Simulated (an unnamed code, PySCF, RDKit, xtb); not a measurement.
# C5H9PSi: which of the isomers drawn lies lowest?, part 3 of 3

A sample of isomers of C5H9PSi is drawn. Aim: find which of them has the lowest free energy at 298.15 K, then its properties. The sample is small against all isomers, and the most stable one of this formula need not be in it.

xtb, the unnamed code and PySCF; isolated molecules.

**14. Electronic excitations (TD-PBE0/def2-SVPD)**

An in-house driver calls PySCF's response routines at TD-PBE0/def2-SVPD; it has no typed input.

Log:

```text
coarse grid: 14264 points
cycle   1  E = -825.8088573165  dE =  5.810e-01  |g| = 3.968e-01  |ddm| = 7.428e+00
cycle   2  E = -825.7927034986  dE =  1.615e-02  |g| = 4.636e-01  |ddm| = 1.614e+00
cycle   3  E = -825.8533601973  dE = -6.066e-02  |g| = 6.190e-02  |ddm| = 9.592e-01
cycle   4  E = -825.8539984680  dE = -6.383e-04  |g| = 3.988e-02  |ddm| = 1.958e-01
cycle   5  E = -825.8544192541  dE = -4.208e-04  |g| = 9.895e-03  |ddm| = 1.106e-01
cycle   6  E = -825.8544476723  dE = -2.842e-05  |g| = 1.750e-03  |ddm| = 2.784e-02
cycle   7  E = -825.8544484563  dE = -7.840e-07  |g| = 4.874e-04  |ddm| = 5.332e-03
final grid: 128240 points
cycle   8  E = -825.9569223120  dE = -2.233e-05  |g| = 6.559e-03  |ddm| = 1.268e-01
cycle   9  E = -825.9569151349  dE =  7.177e-06  |g| = 8.126e-03  |ddm| = 3.092e-02
cycle  10  E = -825.9569347539  dE = -1.962e-05  |g| = 1.256e-03  |ddm| = 1.963e-02
cycle  11  E = -825.9569351586  dE = -4.047e-07  |g| = 2.171e-04  |ddm| = 3.002e-03
cycle  12  E = -825.9569351700  dE = -1.141e-08  |g| = 7.920e-05  |ddm| = 7.734e-04
cycle  13  E = -825.9569351717  dE = -1.634e-09  |g| = 1.778e-05  |ddm| = 2.193e-04
cycle  14  E = -825.9569351717  dE = -7.003e-11  |g| = 8.848e-06  |ddm| = 6.612e-05
converged SCF energy = -825.9569351717

Static polarisability (au): isotropic 114.311, principal 90.498 103.161 149.274

Singlet excitations
state   eV       nm        f      main configurations
  1   4.3193    287.0   0.03621   H->L 0.98
  2   4.8383    256.3   0.05264   H-1->L 0.98
  3   5.6845    218.1   0.01018   H-3->L 0.52, H-2->L 0.36, H-4->L 0.09
  4   5.7204    216.7   0.01301   H-2->L 0.47, H-3->L 0.46
  5   6.0140    206.2   0.00191   H->L+1 0.61, H->L+2 0.20, H-4->L 0.15
  6   6.0590    204.6   0.00380   H->L+2 0.43, H->L+1 0.34, H-4->L 0.18
  7   6.3001    196.8   0.02320   H->L+3 0.55, H-4->L 0.19, H->L+2 0.10
  8   6.4034    193.6   0.00339   H-1->L+2 0.81, H-1->L+1 0.11

Triplet excitations (Tamm-Dancoff, eV): 2.6798 4.3137 4.7843
```

The roots found:

| excited state | energy (eV) | strength |
| --- | --- | --- |
| 1 | 4.319 | 0.0362 |
| 2 | 4.838 | 0.0526 |
| 3 | 5.684 | 0.0102 |
| 4 | 5.720 | 0.0130 |
| 5 | 6.014 | 0.0019 |
| 6 | 6.059 | 0.0038 |
| 7 | 6.300 | 0.0232 |
| 8 | 6.403 | 0.0034 |

**15. NMR shieldings (GIAO PBE0/pcSseg-1)**

An in-house driver calls PySCF's response routines at GIAO PBE0/pcSseg-1; it has no typed input.

Log:

```text
coarse grid: 14264 points
cycle   1  E = -826.1379895303  dE =  6.375e-01  |g| = 4.169e-01  |ddm| = 3.687e+00
cycle   2  E = -826.1245790682  dE =  1.341e-02  |g| = 4.733e-01  |ddm| = 9.147e-01
cycle   3  E = -826.1852918300  dE = -6.071e-02  |g| = 5.921e-02  |ddm| = 5.264e-01
cycle   4  E = -826.1857815809  dE = -4.898e-04  |g| = 4.092e-02  |ddm| = 9.014e-02
cycle   5  E = -826.1862187764  dE = -4.372e-04  |g| = 8.269e-03  |ddm| = 4.763e-02
cycle   6  E = -826.1862369948  dE = -1.822e-05  |g| = 2.443e-03  |ddm| = 1.184e-02
cycle   7  E = -826.1862383249  dE = -1.330e-06  |g| = 5.175e-04  |ddm| = 2.601e-03
final grid: 128240 points
cycle   8  E = -826.2283417638  dE = -2.275e-05  |g| = 6.759e-03  |ddm| = 3.070e-02
cycle   9  E = -826.2283351216  dE =  6.642e-06  |g| = 8.242e-03  |ddm| = 1.604e-02
cycle  10  E = -826.2283543537  dE = -1.923e-05  |g| = 1.269e-03  |ddm| = 9.846e-03
cycle  11  E = -826.2283547495  dE = -3.958e-07  |g| = 2.733e-04  |ddm| = 1.345e-03
cycle  12  E = -826.2283547673  dE = -1.783e-08  |g| = 7.394e-05  |ddm| = 3.178e-04
cycle  13  E = -826.2283547686  dE = -1.294e-09  |g| = 2.118e-05  |ddm| = 8.061e-05
cycle  14  E = -826.2283547687  dE = -8.913e-11  |g| = 9.717e-06  |ddm| = 2.786e-05
converged SCF energy = -826.2283547687

GIAO shielding tensors (ppm)
atom      isotropic    diamagn.    paramagn.     s11        s22        s33       span
  0 C      159.571     245.368     -85.797    146.083    148.111    184.519     38.436
  1 C       16.308     262.018    -245.710   -106.559     21.107    134.375    240.934
  2 C       54.679     257.426    -202.747    -47.491     55.695    155.833    203.323
  3 C       44.870     262.421    -217.551    -68.716     36.940    166.386    235.102
  4 C       23.708     254.103    -230.395    -94.564     37.944    127.745    222.309
  5 P      591.383     965.557    -374.174    538.137    580.482    655.530    117.393
  6 Si     367.248     881.621    -514.374    298.153    383.627    419.963    121.809
  7 H       29.119      29.607      -0.488     24.885     28.771     33.700      8.814
  8 H       29.098      28.381       0.717     25.503     27.075     34.717      9.213
  9 H       29.073      28.391       0.682     25.624     27.052     34.544      8.920
 10 H       25.372      33.459      -8.087     23.774     24.569     27.773      3.999
 11 H       25.962      29.042      -3.080     22.417     23.922     31.546      9.129
 12 H       29.438      27.277       2.162     24.452     26.544     37.318     12.867
 13 H       29.428      28.075       1.353     24.428     26.697     37.159     12.730
 14 H       24.809      30.470      -5.661     23.410     24.419     26.598      3.188
 15 H       24.188      31.808      -7.620     21.887     22.791     27.887      6.000
```

Isotropic shieldings, averaged over atoms that the bond graph makes equivalent (absolute, not shifts):

| atoms | shielding (ppm) |
| --- | --- |
| C1 | 159.6 |
| C2 | 16.3 |
| C3 | 54.7 |
| C4 | 44.9 |
| C5 | 23.7 |
| P6 | 591.4 |
| Si7 | 367.2 |
| H8, H9, H10 | 29.10 |
| H11 | 25.37 |
| H12 | 25.96 |
| H13, H14 | 29.43 |
| H15 | 24.81 |
| H16 | 24.19 |

**16. The cation at the same geometry (PBE0/def2-SVPD)**

Contents of input.yaml:

```yaml
crystal:
  periodic: [false, false, false]
  atoms:
    - {symbol: C, position_ang: [1.262505, -1.690179, 0.695480]}
    - {symbol: C, position_ang: [0.654954, -0.430154, 0.145388]}
    - {symbol: C, position_ang: [-0.661470, -0.101037, 0.182978]}
    - {symbol: C, position_ang: [0.979892, 1.695933, -1.002459]}
    - {symbol: C, position_ang: [1.547562, 0.571733, -0.512195]}
    - {symbol: P, position_ang: [-2.051538, 1.370312, -2.616625]}
    - {symbol: Si, position_ang: [-0.864617, 1.555758, -0.666746]}
    - {symbol: H, position_ang: [0.506913, -2.339756, 1.159626]}
    - {symbol: H, position_ang: [2.033081, -1.457499, 1.451395]}
    - {symbol: H, position_ang: [1.769062, -2.262264, -0.101724]}
    - {symbol: H, position_ang: [-1.407624, -0.758822, 0.635186]}
    - {symbol: H, position_ang: [-1.407314, 2.640905, 0.205655]}
    - {symbol: H, position_ang: [-2.075707, 2.782664, -2.850541]}
    - {symbol: H, position_ang: [-3.321078, 1.381667, -1.954886]}
    - {symbol: H, position_ang: [1.560240, 2.476743, -1.498899]}
    - {symbol: H, position_ang: [2.622908, 0.362622, -0.575836]}
basis:
  gaussian:
    orbitals: def2-SVPD
hamiltonian:
  xc: pbe0
total_charge: 1
magnetization:
  spin_polarized: true
  initial_magnetization: 1
```

Command:

```sh
$ dft run input.yaml --threads 4 --pin off --max-ram 7830MiB --events-out events.jsonl --progress --plain --runs-dir runs
```

Log (excerpt; [...] marks lines left out):

```text
Warning: RAYON_NUM_THREADS=4 ignored (pool sized by the plan → 4); use --threads N
Functional definition: PBE0
  name "PBE0"
[...]
1911 factors; their error is unknown
[...]
mean field -22466.99668715 eV, -825.6468995755 hartree, gradient 1.1e-5 eV, S^2 0.767507; 3 other end points of the search recorded, 0 dependent functions left out
reference -22466.99672918 eV, -825.6469011200 hartree; 34, 33 occupied and 186, 187 virtual orbitals, 1911 factors
Total energy: -22466.99672918 eV, -825.6469011200 hartree
```

It took 18 s on 4 threads of Arm Neoverse V1, shared host; peak memory 0.98 GiB.

Difference from the parent: 8.43 eV.

**17. The anion at the same geometry (PBE0/def2-SVPD)**

Edit input.yaml of step 16 so:

```diff
@@ -20,9 +20,6 @@
 basis:
-  gaussian:
-    orbitals: def2-SVPD
-hamiltonian:
-  xc: pbe0
-total_charge: 1
-magnetization:
-  spin_polarized: true
-  initial_magnetization: 1
+  gaussian: {orbitals: def2-SVPD}
+total_charge: -1
+magnetization: {spin_polarized: true, initial_magnetization: 1}
+hamiltonian: {xc: pbe0}
+scf: {lower_state_search: off}
```

Command:

```sh
$ dft run input.yaml --threads 4 --pin off --max-ram 7830MiB --events-out events.jsonl --progress --plain --runs-dir runs
```

Log (excerpt; [...] marks lines left out):

```text
Warning: RAYON_NUM_THREADS=4 ignored (pool sized by the plan → 4); use --threads N
Functional definition: PBE0
  name "PBE0"
[...]
1911 factors; their error is unknown
[...]
mean field -22475.35441019 eV, -825.9540402322 hartree, gradient 4.9e-6 eV, S^2 0.753680; 0 other end points of the search recorded, 0 dependent functions left out
reference -22475.35445651 eV, -825.9540419344 hartree; 35, 34 occupied and 185, 186 virtual orbitals, 1911 factors
Total energy: -22475.35445651 eV, -825.9540419344 hartree
Checks for a lower state left out: stability, starts, cluster_reference, orbital_swaps, neighbouring_geometries, increment
```

It took 6.9 s on 4 threads of Arm Neoverse V1, shared host; peak memory 0.87 GiB.

Parent less the species with the added electron: -0.08 eV. The extra electron isn't bound at this geometry, so the number measures the basis, not the molecule.

**18. The triplet at the same geometry (PBE0/def2-SVPD)**

Edit input.yaml of step 17 so:

```diff
@@ -20,6 +20,8 @@
 basis:
-  gaussian: {orbitals: def2-SVPD}
-total_charge: -1
-magnetization: {spin_polarized: true, initial_magnetization: 1}
-hamiltonian: {xc: pbe0}
-scf: {lower_state_search: off}
+  gaussian:
+    orbitals: def2-SVPD
+magnetization:
+  spin_polarized: true
+  initial_magnetization: 2
+hamiltonian:
+  xc: {name: PBE0}
```

Command:

```sh
$ dft run input.yaml --threads 4 --pin off --max-ram 7830MiB --events-out events.jsonl --progress --plain --runs-dir runs
```

Log (excerpt; [...] marks lines left out):

```text
Warning: RAYON_NUM_THREADS=4 ignored (pool sized by the plan → 4); use --threads N
Functional definition: PBE0
  name "PBE0"
[...]
1911 factors; their error is unknown
[...]
mean field -22472.66488650 eV, -825.8552020596 hartree, gradient 3.6e-5 eV, S^2 2.008818; 2 other end points of the search recorded, 0 dependent functions left out
reference -22472.66493046 eV, -825.8552036748 hartree; 35, 33 occupied and 185, 187 virtual orbitals, 1911 factors
Total energy: -22472.66493046 eV, -825.8552036748 hartree
```

Wall time 13 s (4 threads of Arm Neoverse V1, shared host); peak memory 0.98 GiB.

It lies 2.77 eV above the singlet.

**19. Outcome**

What follows sums up all 3 parts.

```
                                           quantity                                                                    value
                             lowest structure found                                              CC1=C[Si@H](P)C=C1, singlet
                                      next finalist                     [SiH3]P1C=CCC=C1, singlet, 10.5 kcal/mol higher in G
          share at equilibrium, among the finalists                                                                  100.0 %
                                             funnel  17 starts, 17 minima at GFN2-xTB, 7 screening runs, 3 relaxed, 3 ranked
                     dipole moment (PBE0/def2-SVPD)                                                                   1.18 D
                       HOMO energy (PBE0/def2-SVPD)                                                                 -6.72 eV
                       LUMO energy (PBE0/def2-SVPD)                                                                 -1.53 eV
                     HOMO–LUMO gap (PBE0/def2-SVPD)                                                                  5.19 eV
              lowest excitation (TD-PBE0/def2-SVPD)                                                      4.32 eV (f = 0.036)
       strongest of the states computed, same level                                                      4.84 eV (f = 0.053)
lowest triplet excitation, same level, Tamm-Dancoff                                                                  2.68 eV
                         vertical ionisation energy                                                                  8.43 eV
                         vertical electron affinity                       -0.08 eV (unbound: the value depends on the basis)
                      vertical triplet less singlet                                                                 +2.77 eV
```

In words: The search ends on `CC1=C[Si@H](P)C=C1`. The margin of 10.5 kcal/mol over the next finalist is beyond the usual error of the last level; it says nothing of structures that weren't ranked. HF/STO-3G, r2SCAN-D4/def2-SVP, B3LYP/def2-SVP, HF/def2-SVP and MP2/def2-SVP already put its bonding pattern lowest among the structures in one piece; GFN2-xTB favours the singlet [SiH3]P1C=CCC=C1. The search is not exhaustive (a finite list of starts, one conformer a finalist), so a lower isomer can't be ruled out. Only 9 drawn patterns were tried, so whole families of isomers are missing, and the result ranks this sample alone. The lowest isomer need not be the one that is made and kept in a bottle, which depends on barriers.
